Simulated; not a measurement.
# C3H6OSe: comparison of dispersion corrections, by script

Wanted for C3H6OSe: a comparison of dispersion corrections. SMILES: OC1CC[Se]1.

Computed with the Python package of the program. The levels of theory stand in the script.

## (1) The structure

Bond lengths: O1–C2 1.347 Å, C2–C3 1.508 Å, C3–C4 1.538 Å, C2–Se5 1.964 Å, C4–Se5 1.953 Å, O1–H6 1.063 Å, C2–H7 1.136 Å, C3–H8 1.053 Å, C3–H9 1.174 Å, C4–H10 1.040 Å, C4–H11 1.160 Å. Angles (14 of 20 angles, heavy atoms first): O1–C2–C3 108.7°, O1–C2–Se5 112.1°, C3–C2–Se5 95.6°, C2–C3–C4 97.6°, C3–C4–Se5 95.1°, C2–Se5–C4 71.6°, O1–C2–H7 114.0°, C3–C2–H7 112.8°, Se5–C2–H7 112.3°, C2–O1–H6 105.9°, C2–C3–H8 115.4°, C2–C3–H9 109.5°, C4–C3–H8 115.5°, C4–C3–H9 109.0°.

No structure file is read: the coordinates are typed or built in the script.

## (2) Script

File c3h6ose.py:

```python
import dft as az

geometry_ang = [
    ('O', (-1.5283, 0.9559, 0.5893)),
    ('C', (-0.2159, 0.8334, 0.3113)),
    ('C', (0.1942, -0.6003, 0.5363)),
    ('C', (0.6601, -0.9048, -0.8974)),
    ('Se', (0.1328, 0.8301, -1.6218)),
    ('H', (-1.7799, 1.9648, 0.3675)),
    ('H', (0.4445, 1.5723, 0.8671)),
    ('H', (-0.5604, -1.2322, 0.9117)),
    ('H', (1.122, -0.6352, 1.2549)),
    ('H', (1.6699, -1.1341, -0.9951)),
    ('H', (-0.0736, -1.7069, -1.303)),
]
system = az.Crystal.molecule()
for symbol, xyz in geometry_ang:
    system = system.atom(symbol, xyz)

base = system.calculation().basis(gaussian='def2-SVP')
for name in ['revpbe', 'b3lyp']:
    for correction in ('d3bj', 'd4'):
        report = base.functional(name, dispersion=correction).run(threads=1, backend='cpu').report
        print(f'{name:8s} {correction:5s} total {report["free_energy_ev"]:.5f} eV, of which dispersion {1000 * report["dispersion"]["energy"]["ev"]:.2f} meV')
```

## (3) The input behind the calls

The package turns the script's settings into the engine's input (first run):

```yaml
crystal:
  periodic: [false, false, false]
  atoms:
    - { symbol: O, position_ang: [-1.5283, 0.9559, 0.5893] }
    - { symbol: C, position_ang: [-0.2159, 0.8334, 0.3113] }
    - { symbol: C, position_ang: [0.1942, -0.6003, 0.5363] }
    - { symbol: C, position_ang: [0.6601, -0.9048, -0.8974] }
    - { symbol: Se, position_ang: [0.1328, 0.8301, -1.6218] }
    - { symbol: H, position_ang: [-1.7799, 1.9648, 0.3675] }
    - { symbol: H, position_ang: [0.4445, 1.5723, 0.8671] }
    - { symbol: H, position_ang: [-0.5604, -1.2322, 0.9117] }
    - { symbol: H, position_ang: [1.122, -0.6352, 1.2549] }
    - { symbol: H, position_ang: [1.6699, -1.1341, -0.9951] }
    - { symbol: H, position_ang: [-0.0736, -1.7069, -1.303] }
basis:
  gaussian:
    orbitals: def2-SVP
hamiltonian:
  xc: revpbe
  dispersion: d3bj
```

## (4) Launch

On the command line:

```console
$ python c3h6ose.py
```

Output:

```text
revpbe   d3bj  total -70585.84727 eV, of which dispersion -661.85 meV
revpbe   d4    total -70586.01698 eV, of which dispersion -831.56 meV
b3lyp    d3bj  total -70593.42374 eV, of which dispersion -459.88 meV
b3lyp    d4    total -70593.37702 eV, of which dispersion -413.16 meV
```

Run time: 19 s. Hardware: 1 thread of Arm Neoverse V1, shared host; peak memory 0.33 GiB.

## (5) Inputs of later runs

The engine's inputs for the other runs:

Run 2, against run 1:

```diff
@@ -20 +20 @@
-  dispersion: d3bj
+  dispersion: d4
```

Run 3, against run 1:

```diff
@@ -19 +19 @@
-  xc: revpbe
+  xc: b3lyp
```

Run 4, against run 1:

```diff
@@ -19,2 +19,2 @@
-  xc: revpbe
-  dispersion: d3bj
+  xc: b3lyp
+  dispersion: d4
```

## (6) Run by run

One row for each of the 4 runs:

```tsv
run	functional	dispersion	energy (eV)	SCF cycles	CPU time (s)
1	revpbe	d3bj	-70585.8473	19	3.9
2	revpbe	d4	-70586.0170	19	3.9
3	b3lyp	d3bj	-70593.4237	17	5.3
4	b3lyp	d4	-70593.3770	17	5.3
```

Totals hang on method, basis and potentials, so only like runs compare.

## (7) Outcome

| quantity | value |
| --- | --- |
| dispersion energy | -831.56 to -413.16 meV |
| runs compared | 4 |

**Reading.** The dispersion term depends on the functional it is damped for, so it isn't a property of the molecule alone. All 4 runs converged, in 17 to 19 cycles. Notes:
- The geometry is a force-field or estimated start, not a minimum of this method, and the basis set is short of its limit. D4 holds the three-body term, and d3bj doesn't.
- b3lyp holds the VWN-RPA fit, as in Gaussian; the form of ORCA and Turbomole is b3lyp5.
